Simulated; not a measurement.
# PtS2: how the settings move a single-point run, part 2 of 2

How sensitive is a single-point run of PtS2 to its settings? A reference run comes first, then five runs with altered input. The cell is built on a prototype (3R-MoS2 type) and needn't be the phase found in nature.

Reference level DFT, HSE06, plane waves, PAW. The steps go on from the part before.

## 5. Changed: q_mesh [1, 1, 1]

input.yaml

```yaml
crystal:
  lattice:
    - [1.7391392306, 1.004092503, 5.0958703676]
    - [-1.7391392306, 1.004092503, 5.0958703676]
    - [0.0, -2.0081850059, 5.0958703676]
  atoms:
    - { symbol: Pt, position: [-0.0026256467, -0.0026256467, -0.0026256467] }
    - { symbol: S, position: [0.425598339, 0.425598339, 0.425598339] }
    - { symbol: S, position: [0.2436939743, 0.2436939743, 0.2436939743] }
kpoints:
  mp_grid: { grid: [4, 4, 4] }
hamiltonian:
  xc: hse06
scf:
  occupations: { method: fermi_dirac, width: 0.02 }
  n_extra_bands: 4
  exx: { q_mesh: [1, 1, 1] }
output:
  forces: true
  stress: true
  eigenvalues: true
```

The run is started by

```
dft run input.yaml --threads 4 --pin off --max-ram 3686MiB --backend cpu --events-out ev --progress --plain --runs-dir out
```

The log of the run, shortened:

```text
Warning: scf.exx.q_mesh [1, 1, 1] is not taken up, since a mesh coarser than the k-mesh can give wrong forces and states. The exchange is summed over the k-mesh [4, 4, 4], as with the key left out
Warning: output.stress: scf.convergence.dr2_threshold = 1e-7 eV (the SCF's general default) is looser than the 3e-10 eV advised for a printed stress (1e-10 eV for each atom of the cell: 3). What an SCF threshold leaves in a stress goes as its square root, and in the free energy as the [...]
Warning: output.stress: scf.exx.energy_threshold = 1e-6 eV is looser than the 3e-8 eV advised for a stress under a hybrid functional (1e-8 eV for each atom of the cell: 3). Every SCF of the exchange loop can meet its threshold on dr2 while the loop round them stops early: no threshold on [...]
Warning: RAYON_NUM_THREADS=4 ignored (pool sized by the plan → 4); use --threads N
[...]
scf.n_extra_bands = 4 over 15 filled bands (N_el = 30.0): the run solves 19 bands
[...]
Pseudopotentials: kind: paw
Pseudopotential: Pt, paw, valence charge 18, recommended cutoff 420 eV (normal), Pt.paw
Pseudopotential: S, paw, valence charge 6, recommended cutoff 420 eV (normal), S.paw
Functional definition: HSE06
[...]
Crystal: 3 atoms, lattice volume = 53.392 Å³
[...]
hybrid outer 3: dexx = +7.907e-9 eV, tail = 3.26e-10 eV, Δε = 2.09e-4 eV (about 1.16e-5 eV left of the loop's levels), ΔF = 9.15e-5 eV/Å (tail 1.57e-4)
hybrid SCF converged: 3 outer / 18 inner (+8 warm-up), last move |dexx| = 7.91e-9 eV, tail = 3.26e-10 eV
Stability not checked: this state was not tested for a lower state beside it, because the functional holds exact exchange (a hybrid, or Hartree-Fock), whose exchange loop this test does not read (fock_operator; see scf.lower_state_search)
Free energy (F): -14329.413790 eV
Frozen-core exchange: fock
[...]
E sigma→0 (E₀):  -14329.412862 eV
Entropy (-TS):   -0.001857 eV (-0.619 meV/atom)
Fermi energy:    11.601275 eV
[...]
--- Forces (eV/Å), atoms counted from 1 ---
  atom   1  Pt     0.00000000    -0.00000000    -0.21483480
  atom   2  S     -0.00000000    -0.00000000    -0.24477794
  atom   3  S     -0.00000000     0.00000000     0.45960549
[...]
--- Stress (GPa, compression-positive) ---
       -0.647751       0.000000       0.000000
        0.000000      -0.647751      -0.000000
        0.000000      -0.000000      -1.760623
  P = ⅓ Tr σ = -1.0187 GPa (-10.187 kbar)
--- Band table (eV; the first three rows and the last of 13) ---
  k-point 0: bands = ["-92.1882", "-45.3517", "-44.9859", "-44.9859", "-6.0603", "-2.6400", "2.6000", "4.9444", "4.9444", "6.1169", "6.1169", "7.9156", "11.4004", "11.4004", "12.1300", "12.3332", "12.3332", "15.1872", "18.6192"]
[...]
```

Wall time 15 s (4 threads of AMD EPYC 7R43 (Zen 3), shared host); peak memory 0.9 GiB.

The log says that the typed q mesh is not taken up, so this run repeats the reference.

## 6. Changing settings: exchange pbe, correlation pbe, coeff 0.1, omega 0.5

input.yaml

```yaml
crystal:
  lattice:
    - [1.7391392306, 1.004092503, 5.0958703676]
    - [-1.7391392306, 1.004092503, 5.0958703676]
    - [0.0, -2.0081850059, 5.0958703676]
  atoms:
    - { symbol: Pt, position: [-0.0026256467, -0.0026256467, -0.0026256467] }
    - { symbol: S, position: [0.425598339, 0.425598339, 0.425598339] }
    - { symbol: S, position: [0.2436939743, 0.2436939743, 0.2436939743] }
kpoints:
  mp_grid: { grid: [4, 4, 4] }
hamiltonian:
  xc: { exchange: pbe, correlation: pbe, exx: { coeff: 0.1, omega: 0.5 } }
scf:
  occupations: { method: fermi_dirac, width: 0.02 }
  n_extra_bands: 4
output:
  forces: true
  stress: true
  eigenvalues: true
```

The run is started by

```
dft run input.yaml --threads 4 --pin off --max-ram 3686MiB --backend cpu --events-out ev --progress --plain --runs-dir out
```

The log of the run, shortened:

```text
Warning: output.stress: scf.convergence.dr2_threshold = 1e-7 eV (the SCF's general default) is looser than the 3e-10 eV advised for a printed stress (1e-10 eV for each atom of the cell: 3). What an SCF threshold leaves in a stress goes as its square root, and in the free energy as the [...]
Warning: output.stress: scf.exx.energy_threshold = 1e-6 eV is looser than the 3e-8 eV advised for a stress under a hybrid functional (1e-8 eV for each atom of the cell: 3). Every SCF of the exchange loop can meet its threshold on dr2 while the loop round them stops early: no threshold on [...]
Warning: RAYON_NUM_THREADS=4 ignored (pool sized by the plan → 4); use --threads N
[...]
scf.n_extra_bands = 4 over 15 filled bands (N_el = 30.0): the run solves 19 bands
[...]
Pseudopotentials: kind: paw
Pseudopotential: Pt, paw, valence charge 18, recommended cutoff 420 eV (normal), Pt.paw
Pseudopotential: S, paw, valence charge 6, recommended cutoff 420 eV (normal), S.paw
Functional definition: unnamed
[...]
Crystal: 3 atoms, lattice volume = 53.392 Å³
[...]
hybrid outer 2: dexx = +2.843e-9 eV, tail = 4.53e-10 eV, Δε = 1.64e-4 eV (about 4.55e-6 eV left of the loop's levels), ΔF = 3.53e-4 eV/Å (tail 1.17e-4)
hybrid SCF converged: 2 outer / 13 inner (+8 warm-up), last move |dexx| = 2.84e-9 eV, tail = 4.53e-10 eV
Stability not checked: this state was not tested for a lower state beside it, because the functional holds exact exchange (a hybrid, or Hartree-Fock), whose exchange loop this test does not read (fock_operator; see scf.lower_state_search)
Free energy (F): -14327.707602 eV
Frozen-core exchange: fock
[...]
E sigma→0 (E₀):  -14327.706675 eV
Entropy (-TS):   -0.001854 eV (-0.618 meV/atom)
Fermi energy:    11.657840 eV
[...]
--- Forces (eV/Å), atoms counted from 1 ---
  atom   1  Pt     0.00000000    -0.00000000    -0.04491984
  atom   2  S      0.00000000     0.00000000     0.14287724
  atom   3  S      0.00000000    -0.00000000    -0.09795441
[...]
--- Stress (GPa, compression-positive) ---
        1.931747       0.000000      -0.000000
        0.000000       1.931747       0.000000
       -0.000000       0.000000       2.994295
  P = ⅓ Tr σ = 2.2859 GPa (22.859 kbar)
--- Band table (eV; the first three rows and the last of 13) ---
  k-point 0: bands = ["-89.0305", "-42.9419", "-42.6441", "-42.6441", "-4.5549", "-1.3786", "3.6215", "5.9016", "5.9016", "6.8608", "6.8608", "8.8098", "11.5192", "11.5192", "12.2058", "12.5468", "12.5468", "14.8019", "18.1857"]
[...]
```

Run time: 13 s. Hardware: 4 threads of AMD EPYC 7R43 (Zen 3), shared host; peak memory 0.87 GiB.

A change of functional puts the total energy on another scale; the pressure goes from -1.0 to 2.3 GPa and the largest force goes from 0.46 to 0.14 eV/Å. At this fixed cell a higher pressure means that this functional prefers a larger volume than the reference.

## 7. Variant: ecutwfc 750

input.yaml

```yaml
crystal:
  lattice:
    - [1.7391392306, 1.004092503, 5.0958703676]
    - [-1.7391392306, 1.004092503, 5.0958703676]
    - [0.0, -2.0081850059, 5.0958703676]
  atoms:
    - { symbol: Pt, position: [-0.0026256467, -0.0026256467, -0.0026256467] }
    - { symbol: S, position: [0.425598339, 0.425598339, 0.425598339] }
    - { symbol: S, position: [0.2436939743, 0.2436939743, 0.2436939743] }
kpoints:
  mp_grid: { grid: [4, 4, 4] }
hamiltonian:
  xc: hse06
scf:
  occupations: { method: fermi_dirac, width: 0.02 }
  n_extra_bands: 4
output:
  forces: true
  stress: true
  eigenvalues: true
basis:
  ecutwfc: 750
```

The run is started by

```
dft run input.yaml --threads 4 --pin off --max-ram 3686MiB --backend cpu --events-out ev --progress --plain --runs-dir out
```

The log of the run, shortened:

```text
Warning: output.stress: scf.convergence.dr2_threshold = 1e-7 eV (the SCF's general default) is looser than the 3e-10 eV advised for a printed stress (1e-10 eV for each atom of the cell: 3). What an SCF threshold leaves in a stress goes as its square root, and in the free energy as the [...]
Warning: output.stress: scf.exx.energy_threshold = 1e-6 eV is looser than the 3e-8 eV advised for a stress under a hybrid functional (1e-8 eV for each atom of the cell: 3). Every SCF of the exchange loop can meet its threshold on dr2 while the loop round them stops early: no threshold on [...]
Warning: RAYON_NUM_THREADS=4 ignored (pool sized by the plan → 4); use --threads N
[...]
scf.n_extra_bands = 4 over 15 filled bands (N_el = 30.0): the run solves 19 bands
[...]
Pseudopotentials: kind: paw
Pseudopotential: Pt, paw, valence charge 18, recommended cutoff 420 eV (normal), Pt.paw
Pseudopotential: S, paw, valence charge 6, recommended cutoff 420 eV (normal), S.paw
Functional definition: HSE06
[...]
Crystal: 3 atoms, lattice volume = 53.392 Å³
[...]
hybrid outer 2: dexx = +6.468e-7 eV, tail = 2.54e-8 eV, Δε = 1.79e-3 eV (about 5.64e-5 eV left of the loop's levels), ΔF = 4.70e-3 eV/Å (tail 7.53e-4)
hybrid SCF converged: 2 outer / 15 inner (+8 warm-up), last move |dexx| = 6.47e-7 eV, tail = 2.54e-8 eV
Stability not checked: this state was not tested for a lower state beside it, because the functional holds exact exchange (a hybrid, or Hartree-Fock), whose exchange loop this test does not read (fock_operator; see scf.lower_state_search)
Free energy (F): -14329.418505 eV
Frozen-core exchange: fock
[...]
E sigma→0 (E₀):  -14329.417578 eV
Entropy (-TS):   -0.001855 eV (-0.618 meV/atom)
Fermi energy:    11.601521 eV
[...]
--- Forces (eV/Å), atoms counted from 1 ---
  atom   1  Pt     0.00000000    -0.00000000    -0.21449053
  atom   2  S     -0.00000000    -0.00000000    -0.24669132
  atom   3  S     -0.00000000     0.00000000     0.46115211
[...]
--- Stress (GPa, compression-positive) ---
       -0.657511       0.000000       0.000000
       -0.000000      -0.657511      -0.000000
        0.000000      -0.000000      -1.767000
  P = ⅓ Tr σ = -1.0273 GPa (-10.273 kbar)
--- Band table (eV; the first three rows and the last of 13) ---
  k-point 0: bands = ["-92.1922", "-45.3522", "-44.9885", "-44.9885", "-6.0604", "-2.6401", "2.6000", "4.9439", "4.9439", "6.1173", "6.1173", "7.9152", "11.4005", "11.4005", "12.1298", "12.3326", "12.3326", "15.1870", "18.6188"]
[...]
```

It took 36 s on 4 threads of AMD EPYC 7R43 (Zen 3), shared host; peak memory 1.9 GiB.

Changing the cutoff moves the energy by -1.6 meV/atom. More plane waves (750 against 420 eV) lower the energy, so the reference carries about that much basis error.

## 8. Side by side

This closing draws on all 2 parts.

| run | ending | energy change | pressure (GPa) | gap (eV) | force (eV/Å) | cycles | time |
| --- | --- | --- | --- | --- | --- | --- | --- |
| reference | converged | 0 | -1.0 | 0.00 | 0.46 | 26 | 16 s |
| 1: exchange pbe, correlation pbe, coeff 0.35, omega 0.3 | converged | not comparable | -2.2 | 0.00 | 0.61 | 27 | 15 s |
| 2: exchange pbe, correlation pbe, coeff 0.2, omega 0.1 | converged | not comparable | -0.4 | 0.00 | 0.39 | 60 | 22 s |
| 3: q_mesh [1, 1, 1] | converged | - | -1.0 | 0.00 | 0.46 | 26 | 15 s |
| 4: exchange pbe, correlation pbe, coeff 0.1, omega 0.5 | converged | not comparable | 2.3 | 0.00 | 0.14 | 21 | 13 s |
| 5: ecutwfc 750 | converged | -1.6 meV/atom | -1.0 | 0.00 | 0.46 | 23 | 36 s |

Times don't compare one to one where runs were asked for different outputs or read a saved state (see the inputs); cycles may leave out searches for a lower state.

Residual by cycle in the longest SCF loop of each run; runs are numbered as in the table. The quantity is the density residual dr2, in eV.

| cycle | reference | run 1 | run 2 | run 3 | run 4 | run 5 |
| --- | --- | --- | --- | --- | --- | --- |
| 1 | 0.0252 | 0.0242 | 0.00146 | 0.0252 | 0.0156 | 0.0252 |
| 2 | 0.00513 | 0.00479 | 5.1e-4 | 0.00516 | 0.0392 | 0.00516 |
| 3 | 3.1e-4 | 2.5e-4 | 5.4e-4 | 3.2e-4 | 8.9e-4 | 3.1e-4 |
| 5 | 2.3e-6 | 2.3e-6 | 5.0e-4 | 2.4e-6 | 7.1e-4 | 2.5e-6 |
| 6 | 1.2e-7 | 8.1e-8 | 1.9e-4 | 1.2e-7 | 1.2e-4 | 1.2e-7 |
| 7 | 1.3e-8 | 1.0e-8 | 9.7e-4 | 1.3e-8 | 4.7e-6 | 1.4e-8 |
| 8 | 7.2e-10 | 4.1e-10 | 4.3e-4 | 7.2e-10 | 4.4e-6 | 8.7e-10 |
| 9 | - | - | 0.00234 | - | 1.7e-7 | - |
| 10 | - | - | 0.00107 | - | 7.4e-8 | - |
| 12 | - | - | 0.00104 | - | - | - |
| 13 | - | - | 9.2e-4 | - | - | - |
| 14 | - | - | 3.9e-4 | - | - | - |

«ecutwfc 750» moves the energy by -1.6 meV/atom. Of the variants the dearest is «ecutwfc 750» (36 s), the cheapest «exchange pbe, correlation pbe, coeff 0.1, omega 0.5» (13 s), on a shared host.
